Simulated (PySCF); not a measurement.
# C3H7BN2: a tour of settings, part 2 of 2

PySCF 2.14.0. Atoms count from 0.

### Step 5. J couplings: PBE0/cc-pVDZ

Job settings and geometry (Å):

```
{"job": {"kind": "j", "xc": "PBE0", "basis": "cc-pVDZ", "scf": {"level_shift": 0.2}}, "charge": 0, "multiplicity": 1}
C      2.854019     0.399691    -0.346126
C      1.419679     0.199369    -0.283041
C      0.227603     0.035246    -0.234450
B     -1.283154    -0.177374    -0.165737
N     -2.151236     0.920567    -0.306529
N     -1.792187    -1.472248     0.041131
H      3.203056     0.277312    -1.372055
H      3.364853    -0.326966     0.286560
H      3.110165     1.404005    -0.006892
H     -3.151956     0.843431    -0.270530
H     -1.826580     1.857910    -0.453857
H     -1.205725    -2.280142     0.136086
H     -2.772926    -1.680314     0.096463
```

Method: PBE0/cc-pVDZ indirect spin-spin coupling, non-relativistic, gas phase.

Standard output:

```text
final grid: 104424 points
cycle   1  E = -252.5631379333  dE =  7.633e-01  |g| = 5.124e-01  |ddm| = 6.919e+00
cycle   2  E = -252.5985321079  dE = -3.539e-02  |g| = 4.081e-01  |ddm| = 1.449e+00
cycle   3  E = -252.6338489528  dE = -3.532e-02  |g| = 6.643e-02  |ddm| = 5.452e-01
cycle   4  E = -252.6348092947  dE = -9.603e-04  |g| = 2.969e-02  |ddm| = 1.459e-01
cycle   5  E = -252.6350179053  dE = -2.086e-04  |g| = 6.991e-03  |ddm| = 4.831e-02
cycle   6  E = -252.6350314263  dE = -1.352e-05  |g| = 1.611e-03  |ddm| = 1.601e-02
cycle   7  E = -252.6350320549  dE = -6.286e-07  |g| = 4.976e-04  |ddm| = 3.291e-03
cycle   8  E = -252.6350321239  dE = -6.906e-08  |g| = 9.959e-05  |ddm| = 8.797e-04
cycle   9  E = -252.6350321278  dE = -3.908e-09  |g| = 2.212e-05  |ddm| = 2.539e-04
cycle  10  E = -252.6350321281  dE = -2.938e-10  |g| = 9.533e-06  |ddm| = 7.329e-05
level shift removed, Fock matrix diagonalised once more
converged SCF energy = -252.6350321281

Indirect spin-spin couplings (Hz)
  i      j    bonds     total        FC       PSO       DSO        SD
  0 C    1 C    1     71.567    72.948    -1.559     0.179         -
  0 C    2 C    2      3.028     3.481    -0.311    -0.142         -
  0 C    3 B    3      0.355     0.295     0.082    -0.062     0.040
  0 C    4 N    4      0.366     0.357    -0.006     0.016    -0.001
  0 C    5 N    4      0.373     0.364    -0.006     0.016    -0.001
  0 C    6 H    1    140.925   139.402     0.935     0.588         -
  0 C    7 H    1    141.406   139.890     0.929     0.588         -
  0 C    8 H    1    141.380   139.865     0.928     0.588         -
  1 C    2 C    1    124.155   120.630     3.393     0.132         -
  1 C    3 B    2     27.850    26.756     0.908    -0.110     0.295
  1 C    4 N    3     -1.635    -1.642     0.082     0.023    -0.097
  1 C    5 N    3     -1.626    -1.639     0.087     0.023    -0.098
  1 C    6 H    2    -11.181   -11.011     0.018    -0.188         -
  1 C    7 H    2    -11.015   -10.817    -0.005    -0.192         -
  1 C    8 H    2    -10.989   -10.792    -0.005    -0.192         -
  1 C    9 H    4      0.913     1.020     0.304    -0.410         -
  1 C   10 H    4     -0.228    -0.096    -0.044    -0.088         -
  1 C   11 H    4     -0.235    -0.097    -0.054    -0.084         -
  1 C   12 H    4      0.905     1.014     0.302    -0.411         -
  2 C    3 B    1    129.322   129.871    -1.194     0.328     0.317
  2 C    4 N    2     -3.226    -3.225    -0.037    -0.007     0.043
  2 C    5 N    2     -3.210    -3.208    -0.039    -0.007     0.044
  2 C    6 H    3      5.183     5.126     0.471    -0.413         -
  2 C    7 H    3      5.427     5.364     0.479    -0.416         -
  2 C    8 H    3      5.434     5.373     0.476    -0.414         -
  2 C    9 H    3      6.297     6.460     0.327    -0.491         -
  2 C   10 H    3      1.998     1.879     0.027     0.092         -
  2 C   11 H    3      2.018     1.896     0.028     0.095         -
  2 C   12 H    3      6.286     6.449     0.329    -0.492         -
  3 B    4 N    1    -35.416   -37.043     1.881    -0.107    -0.147
  3 B    5 N    1    -35.413   -37.041     1.883    -0.107    -0.147
  3 B    6 H    4     -1.257    -1.191     0.122    -0.202     0.013
  3 B    7 H    4     -1.396    -1.335     0.129    -0.204     0.014
  3 B    8 H    4     -1.400    -1.340     0.129    -0.204     0.014
  3 B    9 H    2      2.151     3.255    -0.183    -0.813    -0.107
  3 B   10 H    2      5.163     6.240    -0.211    -0.784    -0.082
  3 B   11 H    2      5.139     6.216    -0.212    -0.783    -0.082
  3 B   12 H    2      2.186     3.291    -0.182    -0.815    -0.107
  4 N    5 N    2      1.512     1.405    -0.098    -0.004     0.209
  4 N    6 H    5     -0.264    -0.293    -0.031     0.056     0.004
  4 N    7 H    5     -0.683    -0.713    -0.046     0.073     0.003
  4 N    8 H    5     -0.779    -0.810    -0.015     0.038     0.008
  4 N    9 H    1    -76.533   -73.279    -2.755    -0.289    -0.211
  4 N   10 H    1    -80.376   -77.357    -2.530    -0.282    -0.207
  4 N   11 H    3     -3.346    -3.491    -0.106     0.252    -0.001
  4 N   12 H    3     -0.768    -0.982     0.110     0.034     0.070
  5 N    6 H    5     -0.268    -0.298    -0.030     0.055     0.004
  5 N    7 H    5     -0.766    -0.797    -0.015     0.039     0.008
  5 N    8 H    5     -0.718    -0.748    -0.047     0.073     0.003
  5 N    9 H    3     -0.776    -0.990     0.111     0.034     0.070
  5 N   10 H    3     -3.354    -3.498    -0.107     0.252    -0.001
  5 N   11 H    1    -80.373   -77.354    -2.529    -0.283    -0.207
  5 N   12 H    1    -76.472   -73.217    -2.755    -0.289    -0.212
  6 H    7 H    2    -14.099   -13.552     2.328    -2.874         -
  6 H    8 H    2    -14.089   -13.543     2.327    -2.873         -
  6 H    9 H    6     -0.469    -0.180     0.588    -0.877         -
  6 H   10 H    6     -0.301    -0.175     0.193    -0.320         -
  6 H   11 H    6     -0.295    -0.175     0.175    -0.295         -
  6 H   12 H    6     -0.466    -0.178     0.587    -0.875         -
  7 H    8 H    2    -13.624   -13.072     2.333    -2.885         -
  7 H   10 H    6     -0.306    -0.088     0.415    -0.632         -
  8 H   11 H    6     -0.303    -0.083     0.421    -0.641         -
  9 H   10 H    2     -3.174    -2.798     5.103    -5.479         -
  9 H   11 H    4     -0.703     0.093     1.526    -2.322         -
  9 H   12 H    4      0.528     0.182    -0.778     1.124         -
 10 H   11 H    4      1.821     2.633     1.648    -2.460         -
 10 H   12 H    4     -0.705     0.091     1.527    -2.322         -
 11 H   12 H    2     -3.186    -2.812     5.101    -5.475         -
```

Run time: 9.3 s. Hardware: 1 thread of AMD EPYC 9R14, shared host; peak memory 0.6 GiB.

This basis has no tight s functions, so the Fermi-contact terms are rough.

A choice of the couplings up to four bonds, sorted by the number of bonds, with means over like pairs; isotopes 11B, 13C, 1H, 15N:

```
  pair  bonds  J (Hz)  Fermi contact (Hz)
 C0–H6      1   141.2               139.7
 C2–B3      1   129.3               129.9
 C1–C2      1   124.2               120.6
 N4–H9      1   -78.4               -75.3
 C0–C1      1    71.6                72.9
 B3–N4      1   -35.4               -37.0
 C1–B3      2    27.9                26.8
 H6–H7      2   -13.9               -13.4
 C1–H6      2   -11.1               -10.9
 B3–H9      2     3.7                 4.8
 C2–N4      2    -3.2                -3.2
H9–H10      2    -3.2                -2.8
 C0–C2      2     3.0                 3.5
 N4–N5      2     1.5                 1.4
 C2–H6      3     5.3                 5.3
 C2–H9      3     4.1                 4.2
N4–H11      3    -2.1                -2.2
 C1–N4      3    -1.6                -1.6
 B3–H6      4    -1.4                -1.3
```

Means hide unlike values in this fixed geometry: C2–H9 from 2.0 to 6.3 Hz. They hold only if the pairs exchange fast.

The spin-dipole term was solved for some atoms only; pairs without it lack that part.

Quadrupole couplings from the field gradients of the same density:

```
atom  isotope  eQq/h (MHz)     η
  N4      14N       -4.056  0.41
  N5      14N       -4.053  0.41
  B3      11B        2.483  0.01
```

### Step 6. J couplings: WP04/def2-SVPD

The job, as its differences from that of step 5:

```diff
@@ -1,4 +1,4 @@
-{"job": {"kind": "j", "xc": "PBE0", "basis": "cc-pVDZ", "scf": {"level_shift": 0.2}}, "charge": 0, "multiplicity": 1}
+{"job": {"kind": "j", "xc": "WP04", "basis": "def2-SVPD", "scf": {"max_cycle": 81}}, "charge": 0, "multiplicity": 1}
 C      2.854019     0.399691    -0.346126
-C      1.419679     0.199369    -0.283041
+C      0.989377     0.139272    -0.264116
 C      0.227603     0.035246    -0.234450
```

With the program's defaults for keys left out, this is: WP04/def2-SVPD indirect spin-spin coupling, non-relativistic, gas phase.

Standard output:

```text
final grid: 104424 points
cycle   1  E = -257.5209197488  dE =  1.879e+00  |g| = 1.295e+00  |ddm| = 7.936e+01
cycle   2  E = -257.0155154064  dE =  5.054e-01  |g| = 1.880e+00  |ddm| = 1.568e+01
cycle   3  E = -257.9236631344  dE = -9.081e-01  |g| = 2.132e-01  |ddm| = 1.978e+01
cycle   4  E = -257.9288362495  dE = -5.173e-03  |g| = 1.714e-01  |ddm| = 5.699e+00
cycle   5  E = -257.9363479768  dE = -7.512e-03  |g| = 2.018e-02  |ddm| = 2.665e+00
cycle   6  E = -257.9364360302  dE = -8.805e-05  |g| = 3.985e-03  |ddm| = 1.222e-01
cycle   7  E = -257.9364401227  dE = -4.092e-06  |g| = 7.710e-04  |ddm| = 4.339e-02
cycle   8  E = -257.9364402698  dE = -1.472e-07  |g| = 1.979e-04  |ddm| = 1.524e-02
cycle   9  E = -257.9364402785  dE = -8.636e-09  |g| = 5.504e-05  |ddm| = 5.256e-03
cycle  10  E = -257.9364402791  dE = -6.573e-10  |g| = 1.233e-05  |ddm| = 9.001e-04
converged SCF energy = -257.9364402791

Indirect spin-spin couplings (Hz)
  i      j    bonds     total        FC       PSO       DSO        SD
  0 C    1 C    1     78.246    77.637     0.351     0.259         -
  0 C    2 C    2    106.092   106.614    -0.327    -0.194         -
  0 C    3 B    3     -0.493    -0.506     0.041    -0.055     0.028
  0 C    4 N    4      0.177     0.174    -0.008     0.013    -0.002
  0 C    5 N    4      0.179     0.176    -0.008     0.013    -0.002
  0 C    6 H    1    197.803   196.858     0.641     0.304         -
  0 C    7 H    1    198.886   197.940     0.642     0.303         -
  0 C    8 H    1    199.044   198.099     0.642     0.304         -
  1 C    2 C    1    131.782   134.133    -3.046     0.695         -
  1 C    3 B    2     64.278    63.279     0.999    -0.345     0.345
  1 C    4 N    3     -0.896    -0.894    -0.036     0.055    -0.021
  1 C    5 N    3     -0.805    -0.806    -0.033     0.055    -0.021
  1 C    6 H    2     -6.613    -6.765    -0.082     0.234         -
  1 C    7 H    2     -6.553    -6.696    -0.089     0.232         -
  1 C    8 H    2     -6.532    -6.674    -0.089     0.232         -
  1 C    9 H    4      1.933     2.022     0.579    -0.668         -
  1 C   10 H    4      0.600     0.642     0.273    -0.315         -
  1 C   11 H    4      0.586     0.631     0.264    -0.309         -
  1 C   12 H    4      1.875     1.965     0.578    -0.668         -
  2 C    3 B    1    114.170   114.153    -1.041     0.524     0.534
  2 C    4 N    2     -3.728    -3.811     0.104    -0.032     0.011
  2 C    5 N    2     -3.696    -3.779     0.104    -0.032     0.011
  2 C    6 H    3     -5.856    -5.792     0.546    -0.610         -
  2 C    7 H    3     -5.632    -5.573     0.554    -0.613         -
  2 C    8 H    3     -5.668    -5.608     0.551    -0.611         -
  2 C    9 H    3      6.301     6.464     0.190    -0.353         -
  2 C   10 H    3      2.163     2.122    -0.227     0.268         -
  2 C   11 H    3      2.166     2.123    -0.227     0.269         -
  2 C   12 H    3      6.304     6.467     0.192    -0.354         -
  3 B    4 N    1    -67.150   -68.845     1.958    -0.108    -0.156
  3 B    5 N    1    -67.090   -68.785     1.959    -0.108    -0.156
  3 B    6 H    4     -0.151    -0.103     0.154    -0.214     0.012
  3 B    7 H    4     -0.166    -0.116     0.154    -0.216     0.012
  3 B    8 H    4     -0.168    -0.118     0.154    -0.216     0.012
  3 B    9 H    2     -2.537    -1.372    -0.229    -0.817    -0.119
  3 B   10 H    2     -0.030     1.110    -0.253    -0.780    -0.107
  3 B   11 H    2     -0.035     1.106    -0.254    -0.780    -0.107
  3 B   12 H    2     -2.503    -1.338    -0.227    -0.819    -0.119
  4 N    5 N    2      1.809     1.752    -0.086    -0.004     0.147
  4 N    9 H    1   -106.274  -102.956    -2.826    -0.275    -0.217
  4 N   10 H    1   -110.503  -107.336    -2.671    -0.271    -0.225
  4 N   11 H    3     -4.978    -5.096    -0.129     0.254    -0.007
  4 N   12 H    3     -1.700    -1.878     0.085     0.033     0.060
  5 N    9 H    3     -1.707    -1.884     0.085     0.032     0.060
  5 N   10 H    3     -4.983    -5.100    -0.130     0.254    -0.007
  5 N   11 H    1   -110.480  -107.312    -2.671    -0.272    -0.225
  5 N   12 H    1   -106.262  -102.944    -2.826    -0.275    -0.217
  6 H    7 H    2    -13.929   -13.269     2.449    -3.109         -
  6 H    8 H    2    -13.955   -13.296     2.448    -3.107         -
  6 H    9 H    6     -0.259    -0.019     0.635    -0.875         -
  6 H   12 H    6     -0.259    -0.019     0.634    -0.874         -
  7 H    8 H    2    -13.909   -13.242     2.452    -3.119         -
  7 H    9 H    6     -0.232     0.021     0.674    -0.927         -
  7 H   10 H    6     -0.172    -0.005     0.444    -0.612         -
  7 H   12 H    6     -0.214     0.013     0.600    -0.827         -
  8 H    9 H    6     -0.213     0.013     0.599    -0.825         -
  8 H   11 H    6     -0.174    -0.004     0.450    -0.620         -
  8 H   12 H    6     -0.231     0.023     0.677    -0.931         -
  9 H   10 H    2     -7.284    -6.930     5.236    -5.590         -
  9 H   11 H    4     -0.690     0.004     1.648    -2.342         -
  9 H   12 H    4      0.464     0.137    -0.822     1.148         -
 10 H   11 H    4      1.123     1.843     1.773    -2.493         -
 10 H   12 H    4     -0.692     0.002     1.648    -2.342         -
 11 H   12 H    2     -7.301    -6.948     5.234    -5.587         -
```

Wall time 14 s (1 thread of AMD EPYC 9R14, shared host); peak memory 0.71 GiB.

A normal end doesn't make this result sound: one atom of the first bond was moved so that the bond is 1.3 times as long. Its HOMO lies at -7.89 eV, against -6.48 eV in step 5 (PBE0/cc-pVDZ), a different level, so the two don't compare directly.

### Step 7. Side by side: NMR shifts

Shifts (ppm), means over like atoms, with basis size and wall time:

```
           run     C1    C2   C0    H6    H9    B3    N4  functions   time
 PBE0/pcSseg-0  105.3  95.3  6.7  2.03  1.90  14.1  65.8         68  6.5 s
HSE06/pcSseg-1  102.7  89.2  5.8  2.01  2.19  17.7  68.2        137   13 s
```

### Step 8. Results

The summary covers parts 1 to 2.

```
                                                                  quantity                                            value
                                    13C shifts against TMS (PBE0/pcSseg-0)                             105.3, 95.3, 6.7 ppm
    1H shifts against TMS (PBE0/pcSseg-0, means over atoms taken as alike)                                   2.03, 1.90 ppm
                               11B shifts against BF3·OEt2 (PBE0/pcSseg-0)                                         14.1 ppm
   15N shifts against NH3 (PBE0/pcSseg-0, means over atoms taken as alike)                                         65.8 ppm
potential on the surface of density 0.002 e/bohr³, 1st and 99th percentile                               -1.29 V and 1.66 V
                              largest coupling of the table (PBE0/cc-pVDZ)   1J(C,H) C0–H6, 141.2 Hz (mean over like pairs)
                                                  range of the shift of C2                                 89.2 to 95.3 ppm
                                             property runs in this session  5, of which 0 failed and 2 gave unsound results
```

Single values in the summary come from the first sound run of each kind (PBE0/pcSseg-0; PBE0/cc-pVDZ), which need not be the best level. At PBE0/pcSseg-0: The widest tensor belongs to C2: span 266 ppm, with a paramagnetic part of -177 ppm. Of the pairs tabulated at PBE0/cc-pVDZ, C0–H6 (mean over like pairs) couples most strongly (141.2 Hz; Fermi contact 139.7 Hz). In ppm, C2 moves most: its shift spreads over 6.1 ppm, from 89.2 (HSE06/pcSseg-1) to 95.3 (PBE0/pcSseg-0). Couplings from bases without tight functions are rough.
